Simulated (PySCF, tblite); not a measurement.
# C₃H₈BrN₂Si radical: geometry, infrared bands and EPR parameters

Wanted: the infrared bands and EPR parameters of C₃H₈BrN₂Si radical (`C/C(=C\Br)[Si@@H]([NH])N`), by calculation.

Programs: tblite 0.8.0 and PySCF 2.14.0, with density-fitted response routines of our own. Each step states its level of theory. These are calculated values for one molecule in the gas phase, unless marked as measured. Atoms are numbered from 0 throughout.

### 1 The molecule as given

15 atoms, charge 0, multiplicity 2; geometry from: force field or distance geometry start.

Bonds of the start (Å): C0–C1 1.52, C1–C2 1.33, C2–Br3 1.91, C1–Si4 1.84, Si4–N5 1.82, Si4–N6 1.77, C0–H7 1.09, C0–H8 1.11, C0–H9 1.13, C2–H10 1.08, Si4–H11 1.47, N5–H12 1.01, N6–H13 1.04, N6–H14 1.04.

### 2 Geometry optimisation with GFN2-xTB

The job: settings as JSON, then the geometry in Å.

```
{"job": {"kind": "relax", "xc": "GFN2-xTB", "basis": "xTB"}, "charge": 0, "multiplicity": 2}
C      0.949600    -1.370300     0.124200
C      0.687000     0.103900    -0.112300
C      1.727900     0.931100    -0.127000
Br     3.530500     0.338500     0.103800
Si    -1.045400     0.673900    -0.327300
N     -1.838700    -0.566100    -1.392500
N     -1.867700     0.592600     1.232700
H      2.010700    -1.610700     0.060700
H      0.347400    -1.908900    -0.636900
H      0.557700    -1.579500     1.167800
H      1.499100     1.976500    -0.297400
H     -1.114900     2.000100    -0.946900
H     -1.899600    -0.211900    -2.341000
H     -1.303300     0.988800     2.014900
H     -2.244700    -0.350200     1.455400
```

Command:

```console
$ OMP_NUM_THREADS=1 python probes_run.py task.json out
```

This one command runs all jobs of the session in turn.

The log of the run:

```text
step      E/eV     max force
  0    -600.01239    3.760
  1    -600.44573    1.798
  2    -600.55960    1.619
  3    -600.61340    0.521
  4    -600.64445    0.458
  5    -600.70318    0.760
  6    -600.72957    0.647
  7    -600.75210    0.330
  8    -600.76171    0.333
  9    -600.77397    0.331
 10    -600.78542    0.384
 11    -600.79944    0.352
 12    -600.81218    0.352
 13    -600.81967    0.234
 14    -600.82262    0.141
 15    -600.82419    0.120
 16    -600.82550    0.122
 17    -600.82669    0.109
 18    -600.82766    0.110
 19    -600.82837    0.071
 20    -600.82900    0.066
 21    -600.82962    0.076
 22    -600.83018    0.055
 23    -600.83063    0.051
 24    -600.83105    0.052
 25    -600.83149    0.058
 26    -600.83204    0.057
 27    -600.83273    0.072
 28    -600.83352    0.084
 29    -600.83421    0.066
 30    -600.83471    0.053
 31    -600.83514    0.049
 32    -600.83565    0.068
 33    -600.83626    0.083
 34    -600.83688    0.078
 35    -600.83743    0.062
 36    -600.83793    0.066
 37    -600.83841    0.050
 38    -600.83881    0.052
 39    -600.83915    0.053
 40    -600.83950    0.054
 41    -600.83993    0.059
 42    -600.84044    0.064
 43    -600.84101    0.059
 44    -600.84163    0.077
 45    -600.84237    0.103
 46    -600.84333    0.113
 47    -600.84457    0.087
 48    -600.84515    0.037
 49    -600.84540    0.042
 50    -600.84582    0.063
 51    -600.84638    0.074
 52    -600.84712    0.066
 53    -600.84759    0.045
 54    -600.84782    0.067
 55    -600.84804    0.043
 56    -600.84828    0.040
 57    -600.84865    0.042
 58    -600.84882    0.051
 59    -600.84908    0.053
 60    -600.84940    0.040
 61    -600.84965    0.032
 62    -600.84978    0.027
 63    -600.84985    0.026
 64    -600.84990    0.025
 65    -600.85001    0.036
 66    -600.85018    0.044
 67    -600.85039    0.041
 68    -600.85060    0.037
 69    -600.85081    0.034
 70    -600.85106    0.048
 71    -600.85137    0.056
 72    -600.85172    0.047
 73    -600.85202    0.040
 74    -600.85226    0.042
 75    -600.85254    0.037
 76    -600.85293    0.048
 77    -600.85330    0.042
 78    -600.85351    0.031
 79    -600.85365    0.028
 80    -600.85384    0.036
 81    -600.85419    0.047
 82    -600.85475    0.063
 83    -600.85540    0.060
 84    -600.85596    0.057
 85    -600.85639    0.066
 86    -600.85672    0.046
 87    -600.85710    0.064
 88    -600.85756    0.064
 89    -600.85798    0.040
 90    -600.85825    0.042
 91    -600.85862    0.069
 92    -600.85906    0.078
 93    -600.85964    0.090
 94    -600.86060    0.107
 95    -600.86086    0.078
 96    -600.86134    0.065
 97    -600.86156    0.034
 98    -600.86168    0.023
 99    -600.86190    0.030
100    -600.86201    0.033
101    -600.86211    0.025
102    -600.86219    0.024
103    -600.86231    0.029
104    -600.86251    0.033
105    -600.86267    0.035
106    -600.86277    0.027
107    -600.86284    0.020
108    -600.86289    0.017
109    -600.86293    0.017
110    -600.86297    0.015
111    -600.86302    0.021
112    -600.86306    0.019
113    -600.86311    0.021
114    -600.86317    0.021
115    -600.86327    0.030
116    -600.86344    0.043
117    -600.86366    0.044
118    -600.86382    0.034
119    -600.86389    0.030
120    -600.86395    0.028
121    -600.86407    0.042
122    -600.86431    0.065
123    -600.86465    0.069
124    -600.86495    0.048
125    -600.86509    0.027
126    -600.86511    0.024
127    -600.86516    0.013
128    -600.86517    0.012
129    -600.86520    0.010
130    -600.86523    0.020
131    -600.86529    0.030
132    -600.86536    0.035
133    -600.86545    0.029
134    -600.86552    0.021
135    -600.86558    0.020
136    -600.86561    0.019
137    -600.86565    0.014
138    -600.86567    0.010
```

The steps of the relaxation: (not every step is listed)

```
step  energy from step 0 (eV)  largest force (eV/Å)
   0                   0.0000                3.7600
   1                  -0.4333                1.7976
   2                  -0.5472                1.6186
   3                  -0.6010                0.5210
   4                  -0.6321                0.4582
   5                  -0.6908                0.7600
   6                  -0.7172                0.6470
   7                  -0.7397                0.3300
   8                  -0.7493                0.3330
  20                  -0.8166                0.0656
  32                  -0.8233                0.0677
  44                  -0.8292                0.0774
  56                  -0.8359                0.0398
  68                  -0.8382                0.0374
  80                  -0.8415                0.0362
  92                  -0.8467                0.0785
 104                  -0.8501                0.0330
 116                  -0.8510                0.0428
 128                  -0.8528                0.0122
 133                  -0.8531                0.0291
 134                  -0.8531                0.0205
 135                  -0.8532                0.0201
 136                  -0.8532                0.0192
 137                  -0.8533                0.0143
 138                  -0.8533                0.0096
```

Close pairs (by a distance rule), those that changed most:

```
  bond  before (Å)  after (Å)  change (Å)
Si4–N5       1.817      1.658      -0.159
C1–Si4       1.836      1.967      +0.131
 C0–H9       1.134      1.090      -0.044
 C0–C1       1.516      1.475      -0.041
Si4–N6       1.765      1.727      -0.039
N6–H13       1.043      1.007      -0.036
N6–H14       1.040      1.006      -0.034
 C0–H8       1.110      1.088      -0.022
```

The final coordinates are the input of the step that follows.

### 3 Vibrational analysis with GFN2-xTB

The job: settings as JSON, then the geometry in Å.

```
{"job": {"kind": "ir", "xc": "GFN2-xTB", "basis": "xTB"}, "charge": 0, "multiplicity": 2}
C      0.864596    -1.284433     0.423352
C      0.736581     0.077848    -0.128557
C      1.687290     0.875670    -0.546008
Br     3.559753     0.455401    -0.408895
Si    -1.107991     0.745206    -0.276511
N     -1.512023    -0.241754    -1.546452
N     -1.920107     0.292619     1.178591
H      1.890886    -1.645738     0.349253
H      0.209236    -1.958417    -0.124753
H      0.559866    -1.297972     1.469694
H      1.538088     1.848973    -0.977719
H     -0.999198     2.200359    -0.172560
H     -1.583735     0.084953    -2.496469
H     -1.461552     0.407520     2.067222
H     -2.466104    -0.552245     1.167900
```

The log of the run:

```text
mode    cm-1     km/mol
  1      36.0      0.94
  2     102.5      1.09
  3     127.9      5.72
  4     141.2      5.68
  5     144.5      5.79
  6     161.9      4.64
  7     191.5     10.52
  8     215.5     17.30
  9     253.7     13.94
 10     322.4      9.09
 11     345.2     43.47
 12     401.4     26.57
 13     515.3    327.00
 14     574.6     49.92
 15     594.0     20.27
 16     646.2     11.91
 17     704.4     53.32
 18     755.1     13.81
 19     789.0     14.67
 20     794.7     90.01
 21     864.3    109.24
 22     996.4     10.03
 23    1030.7      1.71
 24    1059.5     37.03
 25    1104.6     39.90
 26    1221.5     42.00
 27    1388.1     26.53
 28    1443.2     10.51
 29    1461.2      0.79
 30    1504.5     29.72
 31    1670.7     64.04
 32    2245.3    259.25
 33    2994.3     21.68
 34    3000.3      9.91
 35    3029.4      1.00
 36    3108.5     11.48
 37    3468.8      0.02
 38    3481.4     11.55
 39    3523.3      1.93
```

The strongest bands and the atoms that carry them (share of the mass-weighted mode):

```csv
cm⁻¹,km/mol,atoms
345,43.5,H12 69 %
515,327.0,"H14 40 %, H13 34 %, N6 21 %"
575,49.9,"H11 36 %, C1 21 %, C2 15 %, Si4 15 %"
704,53.3,H11 84 %
795,90.0,"H13 32 %, H12 31 %, N6 17 %, H14 13 %"
864,109.2,"N6 42 %, Si4 29 %, H14 11 %"
1671,64.0,"C1 59 %, C2 37 %"
2245,259.2,H11 97 %
```

### 4 EPR parameters: B3LYP/def2-TZVP-core+pcH-1

Same as in step 3 but for these lines:

```diff
@@ -1,2 +1,2 @@
-{"job": {"kind": "ir", "xc": "GFN2-xTB", "basis": "xTB"}, "charge": 0, "multiplicity": 2}
+{"job": {"kind": "epr", "basis": "pcH-1"}, "charge": 0, "multiplicity": 2}
 C      0.864596    -1.284433     0.423352
```

Level: UKS B3LYP, def2-TZVP-core on Br, pcH-1 on C H N Si, non-relativistic, mean-field spin-orbit, GIAO.

The log of the run:

```text
UKS, coarse grid
  cycle   1  E = -3092.12218272  |g| = 1.66e+00
  cycle   2  E = -3091.31077399  |g| = 1.43e+00
  cycle   3  E = -3091.44294294  |g| = 1.24e+00
  cycle   4  E = -3092.29494802  |g| = 2.28e-01
  cycle   5  E = -3092.30992958  |g| = 1.63e-01
  cycle   6  E = -3092.32125831  |g| = 4.15e-02
  cycle   7  E = -3092.32188914  |g| = 1.90e-02
  cycle   8  E = -3092.32206552  |g| = 1.09e-02
  cycle   9  E = -3092.32212759  |g| = 3.18e-03
  cycle  10  E = -3092.32213412  |g| = 8.99e-04
UKS, final grid
  cycle   1  E = -3092.32212622  |g| = 1.08e-03
  cycle   2  E = -3092.32212566  |g| = 1.65e-03
  cycle   3  E = -3092.32212711  |g| = 2.90e-04
  cycle   4  E = -3092.32212719  |g| = 1.57e-04
  cycle   5  E = -3092.32212729  |g| = 1.18e-04
  cycle   6  E = -3092.32212731  |g| = 3.73e-05
  cycle   7  E = -3092.32212732  |g| = 1.74e-05
E = -3092.32212732 Eh   <S^2> = 0.7556 (exact 0.7500)
g shifts (ppm)      1          2          3
  rmc          -208       -208       -208
  gc             12         47         39
  oz_so        1684       6975      11407
  total        1488       6814      11239
hyperfine (MHz)  atom isotope    a_iso     a_fc   dipolar eigenvalues
    0   13C      -2.28      -2.25     -1.05     -0.59      1.64
    1   13C      73.78      74.17    -14.90    -11.23     26.13
    2   13C      12.13      11.82     -6.36     -4.21     10.57
    3  79Br      10.39       6.50    -33.62    -27.63     61.25
    4  29Si      47.77      47.84     -3.50     -1.86      5.36
    5   14N      26.46      26.37    -38.19    -37.00     75.19
    6   14N       2.70       2.69     -1.08     -0.69      1.77
    7    1H      10.13      10.11     -1.73     -0.67      2.40
    8    1H       1.19       1.19     -3.46     -2.21      5.67
    9    1H      -3.31      -3.29     -1.91     -1.08      2.99
   10    1H       0.49       0.46     -3.20     -0.17      3.37
   11    1H       6.64       6.63     -2.86     -1.95      4.81
   12    1H     -50.87     -50.99    -47.18     -8.04     55.23
   13    1H       1.96       1.96     -2.26     -0.85      3.11
   14    1H      -1.04      -1.05     -3.43     -1.65      5.08
```

Wall time 3.5 min (1 thread of Arm Neoverse V2, shared host); peak memory 1.4 GiB.

Principal g values 2.00381, 2.00913, 2.01356; g(iso) = 2.00883, against 2.00232 for a free electron.

Mean a(iso) over the nuclei that a row names, and the largest dipolar term of the row (other rows stand at the frozen geometry):

| nuclei | isotope | a(iso) (MHz) | a(iso) (G, at g = 2.0023) | largest dipolar term (MHz) |
| --- | --- | --- | --- | --- |
| C1 | 13C | 73.8 | 26.3 | 26.1 |
| H12 | 1H | -50.9 | -18.2 | 55.2 |
| Si4 | 29Si | 47.8 | 17.0 | 5.4 |
| N5 | 14N | 26.5 | 9.4 | 75.2 |
| C2 | 13C | 12.1 | 4.3 | 10.6 |
| Br3 | 79Br | 10.4 | 3.7 | 61.3 |
| H11 | 1H | 6.6 | 2.4 | 4.8 |
| N6 | 14N | 2.7 | 1.0 | 1.8 |
| H7, H8, H9 | 1H | 2.7 | 1.0 | 5.7 |
| C0 | 13C | -2.3 | -0.8 | 1.6 |
| H10 | 1H | 0.5 | 0.2 | 3.4 |
| H13, H14 | 1H | 0.5 | 0.2 | 5.1 |

Mulliken spin populations:

C0 0.00; C1 0.09; C2 0.06; Br3 0.03; Si4 -0.04; N5 0.87; N6 0.01; H7 0.00; H8 0.00; H9 0.00; H10 0.00; H11 0.00; H12 -0.03; H13 0.00; H14 0.00

In first order the couplings over 0.8 MHz of 1H, 14N, 79Br give 576 distinct lines over 55.3 G, if the averaged nuclei exchange fast; the same motion can average rows kept apart here too.

The fields below are evaluated on a grid from the run's orbitals.

ELF in a plane through or near 6 of the atoms.

Ten even steps from ' ' (0.00) to '@' (1.00):
```
                                                        
                                                        
                                                        
                      ::**##++                          
                      **@@@@@@::                        
                ::==--%%@@@@@@::    ::====..            
        ..::    ..**++##@@@@%%    --**%%%%**            
      ..++**++..  --==++##**::  ::**%%@@@@##..          
      --##%%%%##::  ..####++....++####@@%%++..          
    ..==##==--**==..--==::##**--**%%**##**--..          
    ..++====**::**==##==--%%%%....**%%**++--..          
    ::**++==**::%%==::%%**%%##::%%..++==::::            
    ::**%%##****++==::==::----  --  ....                
    ::++%%%%##--::##@@##..  ::++++++::                  
      --****==  ..%%@@@@..  ::##%%**--                  
        ....      **@@##    ..==++--..                  
                  ..==..      ..::..                    
                                                        
                                                        
                                                        
```
The map spans 12.3 Å across and 9.2 Å up, centred on the molecule. Atoms in the plane (x, y in Å): C1 (-0.7, -0.1), C2 (-1.7, -0.9), Br3 (-3.6, -0.4), Si4 (1.1, -0.8), H9 (-0.4, 2.0), H14 (2.6, 1.1).

On the surface of density 0.002 e/bohr³ the electrostatic potential runs from -1.25 V near N5 to 1.75 V near H12.

The spin density lies nearest to N5 68 %; C1 10 %; H12 7 %.

### 5 What came out

```
                                                                  quantity                 value
                                 strongest single infrared mode (GFN2-xTB)  515 cm⁻¹, 327 km/mol
                                              zero-point energy (GFN2-xTB)         66.4 kcal/mol
                                                            g(iso) (B3LYP)               2.00883
                                                                      ⟨S²⟩    0.756 (exact 0.75)
                                        largest a(iso) (averaged by class)   13C on C1, 73.8 MHz
potential on the surface of density 0.002 e/bohr³, 1st and 99th percentile    -1.25 V and 1.75 V
```

What this shows: Relaxing lowered the energy by 0.853 eV in 138 steps; the close pair that moved most is Si4–N5, from 1.817 to 1.658 Å. All 39 modes are real, so the xTB geometry is a minimum. The strongest single mode, at 515 cm⁻¹, moves mainly H14 and H13. Unscaled tight-binding wavenumbers are off by several per cent, some by more. Its intensities can rank the bands wrongly. N5 carries the largest spin population, 0.87 e. The isotropic g lies 6.5 ppt above the free-electron value. The hyperfine terms hold no scalar relativity, which the heavier nuclei need. These values are for one conformer; the search (at its own cheap level) found 2 more, at 0.63, 0.91 kcal/mol, and measured spectra average over such forms.
